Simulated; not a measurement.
# Mg3ZrN2: a trial structure relaxed

Aim: relax a trial structure of Mg3ZrN2 and see where it ends.

Computed with an electronic-structure code (DFT PBE, scalar-relativistic, plane waves, PAW, unless a step's input says otherwise).

## Step 1: The system as given

It takes space group P6/mmm (No. 191, hexagonal). Conventional cell: a = 4.481 Å, b = 4.481 Å, c = 6.222 Å, α = 90.00°, β = 90.00°, γ = 120.00°. Around Mg (site symmetry mmm) lie 2 Zr at 2.24 Å and 4 Mg at 2.24 Å. Around Zr (site symmetry 6/mmm) lie 6 Mg at 2.24 Å. N (site symmetry -6m2) has 3 N at 2.59 Å in its first shell of neighbours.

As a file:

```xyz
6
Lattice="4.4806 0.0000 0.0000 -2.2403 3.8803 0.0000 0.0000 0.0000 6.2221" Properties=species:S:1:pos:R:3 pbc="T T T"
Mg    2.2403    0.0000    0.0000
Mg   -1.1202    1.9402    0.0000
Mg    1.1202    1.9402    0.0000
Zr    0.0000    0.0000    0.0000
N     0.0000    2.5869    3.1111
N     2.2403    1.2934    3.1111
```

Recipe of the guess: random cell by space group and Wyckoff sites (P6/mmm, No. 191). Its size is a rough estimate.

## Step 2: Probe: one point on a coarse mesh

File input.yaml:

```yaml
crystal:
  lattice:
    - [4.48061306, 0.0, 0.0]
    - [-2.24030653, 3.88032474, 0.0]
    - [0.0, 0.0, 6.22211684]
  atoms:
    - { symbol: Mg, position: [0.5, 0.0, 0.0] }
    - { symbol: Mg, position: [0.0, 0.5, 0.0] }
    - { symbol: Mg, position: [0.5, 0.5, 0.0] }
    - { symbol: Zr, position: [0.0, 0.0, 0.0] }
    - { symbol: "N", position: [0.33333333, 0.66666667, 0.5] }
    - { symbol: "N", position: [0.66666667, 0.33333333, 0.5] }
basis:
  ecutwfc: 420
kpoints:
  mp_grid: { grid: [6, 6, 4] }
hamiltonian:
  xc: pbe
scf:
  occupations: { method: gaussian, width: 0.1 }
  lower_state_search: "off"
output:
  forces: true
  stress: true
  eigenvalues: true
```

Command:

```console
$ dft run input.yaml --threads 1 --pin off --max-ram 2560MiB --backend cpu --events-out ev --progress --plain --runs-dir out
```

Output (excerpt; [...] marks lines left out):

```text
Warning: RAYON_NUM_THREADS=1 ignored (pool sized by the plan → 1); use --threads N
[...]
Pseudopotentials: kind: paw
Pseudopotential: Mg, paw, valence charge 10, recommended cutoff 420 eV (normal), Mg.paw
Pseudopotential: Zr, paw, valence charge 12, recommended cutoff 420 eV (normal), Zr.paw
Pseudopotential: N, paw, valence charge 5, recommended cutoff 420 eV (normal), N.paw
Functional definition: PBE
[...]
Crystal: 6 atoms, lattice volume = 108.179 Å³
Basis set: ecut = 420 eV, 2127 PW (Γ), exchange–correlation on 60×60×90 points (8 copies of the dense FFT grid, shifted against one another)
Bands: 32, of which v1, the nominal top of the filled ones, is band 26 counted from 1 (25 counted from 0)
Symmetry: 24 space group operations
Space group: P6/mmm (ITA 191), of the structure as read, at distance tolerance 4.8e-5 Å
k-points: 21 of 144
[...]
SCF iter   1: F=—  HF=-10695.493661 eV  |F-HF|=—  |Δ(HF+E_count)|=         —  Δρ=4.01e-2  dr2=5.02e0  ethr=1.77e-3  ⟨swp⟩=6.5  Hψ=2945  notcnv=0
[...]
SCF iter   9: F=-10695.105445 eV  HF=-10695.105445 eV  |F-HF|=5.40e-9  |Δ(HF+E_count)|=   1.96e-7  Δρ=3.55e-6  dr2=2.15e-8  ethr=1.92e-10  ⟨swp⟩=6.8  Hψ=3048  notcnv=0
[...]
SCF converged after 9 iterations
Free energy (F): -10695.105445 eV
[...]
E sigma→0 (E₀):  -10695.089582 eV
Entropy (-TS):   -0.031726 eV (-5.288 meV/atom)
Fermi energy:    6.310306 eV
[...]
--- Forces (eV/Å), atoms counted from 1 ---
  atom   1  Mg    -0.00000000     0.00000000     0.00000000
  atom   2  Mg    -0.00000000    -0.00000000     0.00000000
  atom   3  Mg    -0.00000000    -0.00000000     0.00000000
  atom   4  Zr    -0.00000000    -0.00000000     0.00000000
  atom   5  N      0.00000000     0.00000000     0.00000000
  atom   6  N      0.00000000    -0.00000000     0.00000000
[...]
--- Stress (GPa, compression-positive) ---
       75.186299       0.000000       0.000000
        0.000000      75.186299       0.000000
        0.000000       0.000000     -17.943586
  P = ⅓ Tr σ = 44.1430 GPa (441.430 kbar)
--- Band table (eV; the first three rows and the last of 21) ---
[...]
```

It took 7.9 s on 1 thread of Intel Xeon at 2.50GHz (Skylake/Cascade Lake), shared host; peak memory 0.41 GiB.

From the probe: pressure 44.1 GPa, largest force 0.00 eV/Å, gap on this mesh none (metal). A cheap, loose relaxation comes first.

## Step 3: Coarse relaxation

Changes to input.yaml since step 2:

```diff
@@ -25 +25,6 @@
   eigenvalues: true
+relax:
+  adjacent_minimum: "off"
+  f_tol: 0.04
+  max_steps: 70
+  cell: { stress_tol: 0.4 }
```

Command:

```console
$ dft run input.yaml --threads 1 --pin off --max-ram 2560MiB --backend cpu --events-out ev --progress --plain --runs-dir out
```

Output:

```text
Warning: RAYON_NUM_THREADS=1 ignored (pool sized by the plan → 1); use --threads N
Engine: dft, x86_64-unknown-linux-gnu
[... 5 set-up lines as earlier in the session ...]
  parameter kappa = 0.804
  parameter beta = 0.06672455060314922
  exchange = pbe_x(kappa = kappa, mu = beta*pi^2/3)
  correlation = pbe_c(beta = beta)
Crystal: 6 atoms, lattice volume = 108.179 Å³
Basis set: ecut = 420 eV, 2127 PW (Γ), exchange–correlation on 60×60×90 points (8 copies of the dense FFT grid, shifted against one another)
Bands: 32, of which v1, the nominal top of the filled ones, is band 26 counted from 1 (25 counted from 0)
[... 2 set-up lines as earlier in the session ...]
k-points: 21 of 144
Non-local potential: Mg, projectors of the file, l = 0: 3, l = 1: 2, l = 2: 1
Non-local potential: Zr, projectors of the file, l = 0: 3, l = 1: 2, l = 2: 2, l = 3: 2
Non-local potential: N, projectors of the file, l = 0: 2, l = 1: 2, l = 2: 1
PAW form: soft (Blöchl's): semilocal exchange-correlation on the pseudo side does not see the compensation charge
PAW one-centre angular grid: Mg, 110 points (default); XC on 64 Gauss nodes
PAW one-centre angular grid: Zr, 590 points (default); XC on 64 Gauss nodes
PAW one-centre angular grid: N, 110 points (default); XC on 64 Gauss nodes
Initial density: superposition of atomic densities (neutral atoms: chi_scale 0, normalization atom), corrected by the library's trained network
Initial wavefunctions: pseudopotential atomic-orbital guess
Functional: x = pbe(κ = 0.804, μ = 0.2195149727645171), c = pbe(β = 0.06672455060314922)
SCF iter   1: F=—  HF=-10695.493661 eV  |F-HF|=—  |Δ(HF+E_count)|=         —  Δρ=4.01e-2  dr2=5.02e0  ethr=1.77e-3  ⟨swp⟩=6.5  Hψ=2945  notcnv=0
preconditioner: auto → LDOS  [metal: Δε(μ)=0.018 eV  Ē_g=4.869 eV  σ=0.100 eV  W_gap=0.10  n_scr=22 (ndim 8)  ℏωp=16.0 eV  f_vac=0.093  D(μ)=8.68/eV (n_scr^D=96)  β→1.0]
SCF iter   2: F=—  HF=-10695.094391 eV  |F-HF|=—  |Δ(HF+E_count)|=   3.99e-1  Δρ=1.53e-2  dr2=1.67e-1  ethr=1.77e-3  ⟨swp⟩=3.0  Hψ=1155  notcnv=0  defer=6
SCF iter   3: F=—  HF=-10695.111910 eV  |F-HF|=—  |Δ(HF+E_count)|=   1.75e-2  Δρ=6.35e-3  dr2=8.19e-2  ethr=3.21e-4  ⟨swp⟩=2.2  Hψ=1274  notcnv=0  defer=6
SCF iter   4: F=—  HF=-10695.106896 eV  |F-HF|=—  |Δ(HF+E_count)|=   5.01e-3  Δρ=3.54e-3  dr2=2.46e-2  ethr=1.57e-4  ⟨swp⟩=2.0  Hψ=828  notcnv=0  defer=4
SCF iter   5: F=—  HF=-10695.105892 eV  |F-HF|=—  |Δ(HF+E_count)|=   1.00e-3  Δρ=1.77e-3  dr2=8.16e-3  ethr=4.73e-5  ⟨swp⟩=1.9  Hψ=733  notcnv=0  defer=4
SCF iter   6: F=—  HF=-10695.105536 eV  |F-HF|=—  |Δ(HF+E_count)|=   3.56e-4  Δρ=3.86e-4  dr2=3.19e-4  ethr=1.57e-5  ⟨swp⟩=1.7  Hψ=779  notcnv=0  defer=2
SCF iter   7: F=—  HF=-10695.105534 eV  |F-HF|=—  |Δ(HF+E_count)|=   1.71e-6  Δρ=1.05e-4  dr2=3.19e-5  ethr=6.13e-7  ⟨swp⟩=2.0  Hψ=898  notcnv=0  defer=2
SCF iter   8: F=—  HF=-10695.105444 eV  |F-HF|=—  |Δ(HF+E_count)|=   8.98e-5  Δρ=1.87e-5  dr2=5.14e-7  ethr=6.13e-8  ⟨swp⟩=1.7  Hψ=967  notcnv=0  defer=2
SCF iter   9: F=-10695.105445 eV  HF=-10695.105445 eV  |F-HF|=5.40e-9  |Δ(HF+E_count)|=   1.96e-7  Δρ=3.55e-6  dr2=2.15e-8  ethr=1.92e-10  ⟨swp⟩=6.8  Hψ=3048  notcnv=0
SCF 1 converged in 9 iterations: F = -10695.105445 eV  dr2 = 2.15e-8
relax step   1: F+E_penalty+E_count = -10695.10544453 eV  Δ(F+E_penalty+E_count) = +0.000e0 eV  max|allowed force component| = 4.318e-16 eV/Å  Δτ_max = 0.0000 Å  P = +44.143 GPa  Ω = 108.179 Å³  (9 SCF iters, dr2 threshold 1.00e-7 eV, accepted)
[... from here on, the SCF cycles and remarks between the steps are left out ...]
relax step   2: F+E_penalty+E_count = -10699.63961642 eV  Δ(F+E_penalty+E_count) = -4.534e0 eV  max|allowed force component| = 5.119e-16 eV/Å  Δτ_max = 0.0000 Å  P = +29.291 GPa  Ω = 116.387 Å³  energy of the carried Pulay correction = -6.893e-3 eV  (9 SCF iters, dr2 threshold 6.00e-7 eV, accepted)
relax step   3: F+E_penalty+E_count = -10703.21781445 eV  Δ(F+E_penalty+E_count) = -3.578e0 eV  max|allowed force component| = 2.159e-16 eV/Å  Δτ_max = 0.0000 Å  P = +17.917 GPa  Ω = 123.088 Å³  energy of the carried Pulay correction = -1.175e-2 eV  (8 SCF iters, dr2 threshold 6.00e-7 eV, accepted)
relax step   4: F+E_penalty+E_count = -10706.04664990 eV  Δ(F+E_penalty+E_count) = -2.829e0 eV  max|allowed force component| = 1.696e-17 eV/Å  Δτ_max = 0.0000 Å  P = +9.795 GPa  Ω = 126.244 Å³  energy of the carried Pulay correction = -1.316e-2 eV  (8 SCF iters, dr2 threshold 6.00e-7 eV, accepted)
relax step   5: F+E_penalty+E_count = -10708.02145415 eV  Δ(F+E_penalty+E_count) = -1.975e0 eV  max|allowed force component| = 1.773e-17 eV/Å  Δτ_max = 0.0000 Å  P = +4.826 GPa  Ω = 125.616 Å³  energy of the carried Pulay correction = -1.156e-2 eV  (6 SCF iters, dr2 threshold 6.00e-7 eV, accepted)
relax step   6: F+E_penalty+E_count = -10709.69621039 eV  Δ(F+E_penalty+E_count) = -1.675e0 eV  max|allowed force component| = 3.084e-17 eV/Å  Δτ_max = 0.0000 Å  P = +1.467 GPa  Ω = 122.563 Å³  energy of the carried Pulay correction = -8.017e-3 eV  (6 SCF iters, dr2 threshold 6.00e-7 eV, accepted)
relax step   7: F+E_penalty+E_count = -10711.32059275 eV  Δ(F+E_penalty+E_count) = -1.624e0 eV  max|allowed force component| = 4.441e-16 eV/Å  Δτ_max = 0.0000 Å  P = -1.127 GPa  Ω = 118.080 Å³  energy of the carried Pulay correction = -3.228e-3 eV  (8 SCF iters, dr2 threshold 6.00e-7 eV, accepted)
relax step   8: F+E_penalty+E_count = -10712.99842174 eV  Δ(F+E_penalty+E_count) = -1.678e0 eV  max|allowed force component| = 2.961e-16 eV/Å  Δτ_max = 0.0000 Å  P = -3.128 GPa  Ω = 112.605 Å³  energy of the carried Pulay correction = +2.580e-3 eV  (7 SCF iters, dr2 threshold 6.00e-7 eV, accepted)
relax step   9: F+E_penalty+E_count = -10714.82225248 eV  Δ(F+E_penalty+E_count) = -1.824e0 eV  max|allowed force component| = 3.701e-16 eV/Å  Δτ_max = 0.0000 Å  P = -4.670 GPa  Ω = 106.459 Å³  energy of the carried Pulay correction = +9.253e-3 eV  (8 SCF iters, dr2 threshold 6.00e-7 eV, accepted)
relax step  10: F+E_penalty+E_count = -10716.70283797 eV  Δ(F+E_penalty+E_count) = -1.881e0 eV  max|allowed force component| = 2.961e-16 eV/Å  Δτ_max = 0.0000 Å  P = -5.092 GPa  Ω = 99.843 Å³  energy of the carried Pulay correction = +1.673e-2 eV  (7 SCF iters, dr2 threshold 6.00e-7 eV, accepted)
relax step  11: F+E_penalty+E_count = -10718.38853652 eV  Δ(F+E_penalty+E_count) = -1.686e0 eV  max|allowed force component| = 7.401e-17 eV/Å  Δτ_max = 0.0000 Å  P = -3.325 GPa  Ω = 92.607 Å³  energy of the carried Pulay correction = +2.532e-2 eV  (7 SCF iters, dr2 threshold 6.00e-7 eV, accepted)
relax step  12: F+E_penalty+E_count = -10719.57728473 eV  Δ(F+E_penalty+E_count) = -1.189e0 eV  max|allowed force component| = 1.480e-16 eV/Å  Δτ_max = 0.0000 Å  P = +1.069 GPa  Ω = 85.399 Å³  energy of the carried Pulay correction = +3.445e-2 eV  (7 SCF iters, dr2 threshold 6.00e-7 eV, accepted)
relax step  13: F+E_penalty+E_count = -10720.03753587 eV  Δ(F+E_penalty+E_count) = -4.603e-1 eV  max|allowed force component| = 3.701e-17 eV/Å  Δτ_max = 0.0000 Å  P = -4.629 GPa  Ω = 86.839 Å³  energy of the carried Pulay correction = +3.375e-2 eV  (7 SCF iters, dr2 threshold 6.00e-7 eV, accepted)
relax step  14: F+E_penalty+E_count = -10720.04341204 eV  Δ(F+E_penalty+E_count) = -5.876e-3 eV  max|allowed force component| = 1.172e-16 eV/Å  Δτ_max = 0.0000 Å  P = +3.443 GPa  Ω = 80.969 Å³  energy of the carried Pulay correction = +4.112e-2 eV  (7 SCF iters, dr2 threshold 6.00e-7 eV, rejected (line search))
relax step  15: F+E_penalty+E_count = -10720.10104236 eV  Δ(F+E_penalty+E_count) = -6.351e-2 eV  max|allowed force component| = 1.480e-16 eV/Å  Δτ_max = 0.0000 Å  P = -0.168 GPa  Ω = 83.539 Å³  energy of the carried Pulay correction = +3.772e-2 eV  (9 SCF iters, accepted)
relax step  16: F+E_penalty+E_count = -10720.10216708 eV  Δ(F+E_penalty+E_count) = -1.125e-3 eV  max|allowed force component| = 7.093e-17 eV/Å  Δτ_max = 0.0000 Å  P = -0.096 GPa  Ω = 83.404 Å³  energy of the carried Pulay correction = +3.794e-2 eV  (6 SCF iters, dr2 threshold 6.00e-7 eV, accepted)
relax step  17: F+E_penalty+E_count = -10720.79171591 eV  Δ(F+E_penalty+E_count) = -6.895e-1 eV  max|allowed force component| = 3.392e-17 eV/Å  Δτ_max = 0.0000 Å  P = +6.775 GPa  Ω = 83.404 Å³  stress off target by 9.90e0 GPa  SCF on the basis re-selected at this cell (its energy is not comparable with the rows above)  (8 SCF iters)
relax step  18: F+E_penalty+E_count = -10720.95710570 eV  Δ(F+E_penalty+E_count) = -1.654e-1 eV  max|allowed force component| = 3.701e-17 eV/Å  Δτ_max = 0.0000 Å  P = +1.937 GPa  Ω = 87.768 Å³  energy of the carried Pulay correction = -5.487e-3 eV  (6 SCF iters, dr2 threshold 6.00e-7 eV, accepted)
relax step  19: F+E_penalty+E_count = -10721.00746435 eV  Δ(F+E_penalty+E_count) = -5.036e-2 eV  max|allowed force component| = 3.701e-17 eV/Å  Δτ_max = 0.0000 Å  P = +0.234 GPa  Ω = 89.822 Å³  energy of the carried Pulay correction = -7.848e-3 eV  (6 SCF iters, dr2 threshold 6.00e-7 eV, accepted)
relax step  20: F+E_penalty+E_count = -10721.03667320 eV  Δ(F+E_penalty+E_count) = -2.921e-2 eV  max|allowed force component| = 1.156e-17 eV/Å  Δτ_max = 0.0000 Å  P = -0.695 GPa  Ω = 91.124 Å³  energy of the carried Pulay correction = -9.103e-3 eV  (8 SCF iters, dr2 threshold 6.00e-7 eV, accepted)
relax step  21: F+E_penalty+E_count = -10721.04257403 eV  Δ(F+E_penalty+E_count) = -5.901e-3 eV  max|allowed force component| = 2.506e-17 eV/Å  Δτ_max = 0.0000 Å  P = -0.353 GPa  Ω = 90.801 Å³  energy of the carried Pulay correction = -8.591e-3 eV  (6 SCF iters, dr2 threshold 6.00e-7 eV, accepted)
relax step  22: F+E_penalty+E_count = -10721.04497952 eV  Δ(F+E_penalty+E_count) = -2.405e-3 eV  max|allowed force component| = 2.236e-17 eV/Å  Δτ_max = 0.0000 Å  P = +0.037 GPa  Ω = 90.447 Å³  energy of the carried Pulay correction = -8.010e-3 eV  (6 SCF iters, dr2 threshold 6.00e-7 eV, accepted)
relax step  23: F+E_penalty+E_count = -10721.06966386 eV  Δ(F+E_penalty+E_count) = -2.468e-2 eV  max|allowed force component| = 2.197e-17 eV/Å  Δτ_max = 0.0000 Å  P = +0.392 GPa  Ω = 90.447 Å³  stress off target by 5.03e-1 GPa  SCF on the basis re-selected at this cell (its energy is not comparable with the rows above)  (6 SCF iters)
relax step  24: F+E_penalty+E_count = -10721.06991553 eV  Δ(F+E_penalty+E_count) = -2.517e-4 eV  max|allowed force component| = 3.778e-17 eV/Å  Δτ_max = 0.0000 Å  P = -0.020 GPa  Ω = 90.963 Å³  energy of the carried Pulay correction = -6.802e-4 eV  (6 SCF iters, dr2 threshold 6.00e-7 eV, accepted)
relax step  25: F+E_penalty+E_count = -10721.07066760 eV  Δ(F+E_penalty+E_count) = -7.521e-4 eV  max|allowed force component| = 3.200e-17 eV/Å  Δτ_max = 0.0000 Å  P = -0.016 GPa  Ω = 90.963 Å³  stress off target by 4.66e-2 GPa  SCF on the basis re-selected at this cell (its energy is not comparable with the rows above)  (6 SCF iters)
basis re-selected at this cell: Δ(F+E_penalty+E_count) = -7.521e-4 eV, ΔP = +0.004 GPa vs the last step (what re-selecting the basis moved, of the pressure what is left beyond the Pulay correction that the steps carried, after the strain that the cell walked since its last selection, with what the two solves' SCF thresholds leave and, on support functions, any second-order correction that the steps lacked; it is no measure of the basis error at this ecutwfc). This SCF's stress stands 4.66e-2 GPa from its target on what of the cell is left free (relax.cell.stress_tol is 4.00e-1 GPa) and its largest allowed force component is 3.20e-17 eV/Å (relax.f_tol is 4.00e-2 eV/Å): within both
SCF converged after 6 iterations
Free energy (F): -10721.070668 eV
Harris-Foulkes:  -10721.070668 eV  (|F-HF|=3.64e-12)
Internal energy: -10721.035649 eV  (E = F + TS)
E sigma→0 (E₀):  -10721.053158 eV
Entropy (-TS):   -0.035019 eV (-5.836 meV/atom)
Fermi energy:    9.279199 eV
--- Per-component energies (eV) ---
  E_band       = -1084.165847
  E_kinetic    = 815.864997
  E_local      = -5640.639610  (includes V_loc(G=0)·N_el)
  E_nonlocal   = 461.081691
  E_hartree    = 1966.811439
  E_xc         = -367.853674
  E_vxc        = -454.679757  (∫ρ·V_xc dr)
  E_paw        = -4083.740720  (= ΣΔE_a)
  E_vpaw       = -199.416227  (= ΣTr[D̂ρ^β])
  E_aug_tail   = 0.000162  (compensation charges beyond the density's cutoff)
  E_ewald      = -3872.559933
  E_smearing   = -0.035019  (= −TS)
  E_closure    = 0.000000  (closes the sum)
  Σ components = -10721.070668   (vs F -10721.070668, Δ=0.00e0)
--- Forces (eV/Å), atoms counted from 1 ---
  atom   1  Mg     0.00000000     0.00000000     0.00000000
  atom   2  Mg    -0.00000000     0.00000000     0.00000000
  atom   3  Mg    -0.00000000    -0.00000000     0.00000000
  atom   4  Zr     0.00000000     0.00000000     0.00000000
  atom   5  N      0.00000000    -0.00000000     0.00000000
  atom   6  N      0.00000000     0.00000000     0.00000000
  max |Σ_I F_I| component: 1.39e-17 eV/Å
--- Stress (GPa, compression-positive) ---
       -0.046579       0.000000       0.000000
       -0.000000      -0.046579       0.000000
        0.000000       0.000000       0.045951
  P = ⅓ Tr σ = -0.0157 GPa (-0.157 kbar)
--- Band table (eV; the first three rows and the last of 21) ---
  k-point 0: bands = ["-65.9550", "-65.9527", "-65.9527", "-40.0508", "-32.7863", "-32.7863", "-32.7740", "-32.6640", "-32.6616", "-32.6609", "-32.6609", "-32.6287", "-32.6287", "-18.1498", "-18.1498", "-17.0093", "-5.2131", "-4.5581", "4.1888", "4.1888", "5.6964", "5.7291", "5.7291", "7.4110", "9.3338", "9.3353", "9.6505", "9.6505", "10.6591", "10.6591", "13.4988", "13.4988"]
[... 3 lines left out ...]
--- Relaxed structure (22 steps of the walk, 21 accepted, 3 SCFs on fresh bases) ---
  F+E_penalty+E_count = -10721.07066760 eV   max|allowed force component| = 3.200e-17 eV/Å   (the final SCF, on the basis selected at the relaxed cell)
  cell:  # Å, volume = 90.9634 Å³
    - [6.212796950237463, -1.1153365208054646e-33, 0.0]
    - [-3.1063984751187315, 5.380439987460128, 0.0]
    - [0.0, 0.0, 2.721207050048964]
  atoms:
    - { symbol: Mg, position: [0.5, 2.473043904308577e-35, 0.0] }
    - { symbol: Mg, position: [0.0, 0.5, 0.0] }
    - { symbol: Mg, position: [0.5, 0.5, 0.0] }
    - { symbol: Zr, position: [-4.63193823972044e-35, 3.274413531837139e-35, 0.0] }
    - { symbol: N, position: [0.3333333333333333, 0.6666666666666666, 0.5] }
    - { symbol: N, position: [0.6666666666666666, 0.3333333333333333, 0.5] }
```

Run time: 3.6 min. Hardware: 1 thread of Intel Xeon at 2.50GHz (Skylake/Cascade Lake), shared host; peak memory 0.43 GiB.

Step by step:

```
step  energy from step 1 (eV/cell)  largest force component (eV/Å)  pressure (GPa)  volume (Å³)
   1                        0.0000                          0.0000           44.14       108.18
   2                       -4.5342                          0.0000           29.29       116.39
   3                       -8.1124                          0.0000           17.92       123.09
   4                      -10.9412                          0.0000            9.80       126.24
   5                      -12.9160                          0.0000            4.83       125.62
   6                      -14.5908                          0.0000            1.47       122.56
   7                      -16.2151                          0.0000           -1.13       118.08
   8                      -17.8930                          0.0000           -3.13       112.61
   9                      -19.7168                          0.0000           -4.67       106.46
  10                      -21.5974                          0.0000           -5.09        99.84
  11                      -23.2831                          0.0000           -3.33        92.61
  12                      -24.4718                          0.0000            1.07        85.40
  13                      -24.9321                          0.0000           -4.63        86.84
  14                      -24.9380                          0.0000            3.44        80.97
  15                      -24.9956                          0.0000           -0.17        83.54
  16                      -24.9967                          0.0000           -0.10        83.40
  17                      -25.6863                          0.0000            6.78        83.40
  18                      -25.8517                          0.0000            1.94        87.77
  19                      -25.9020                          0.0000            0.23        89.82
  20                      -25.9312                          0.0000           -0.70        91.12
  21                      -25.9371                          0.0000           -0.35        90.80
  22                      -25.9395                          0.0000            0.04        90.45
  23                      -25.9642                          0.0000            0.39        90.45
  24                      -25.9645                          0.0000           -0.02        90.96
  25                      -25.9652                          0.0000           -0.02        90.96
```

Step 1 is the start. Steps 17, 23, 25 each repeat the geometry before them on a plane-wave basis chosen anew, so the energy can jump there without any move. Step 14 was tried and not accepted. The walk judges its steps with a correction for the finite basis (Pulay term) that this column leaves out, so accepted steps can climb here and lower ones be refused.

|  | before | after | change |
| --- | --- | --- | --- |
| a (Å) | 4.481 | 6.213 | +38.7 % |
| b (Å) | 4.481 | 6.213 | +38.7 % |
| c (Å) | 6.222 | 2.721 | -56.3 % |
| volume (Å³/atom) | 18.03 | 15.16 | -15.9 % |
| shortest distance (Å) | 2.240 | 2.251 | +0.5 % |
| space group (0.01 Å) | P6/mmm | P6/mmm | same |

Forces and stress were held to the start's 24 operations: a distortion of lower symmetry was not tested.

(Part 1 of 2 ends here.)
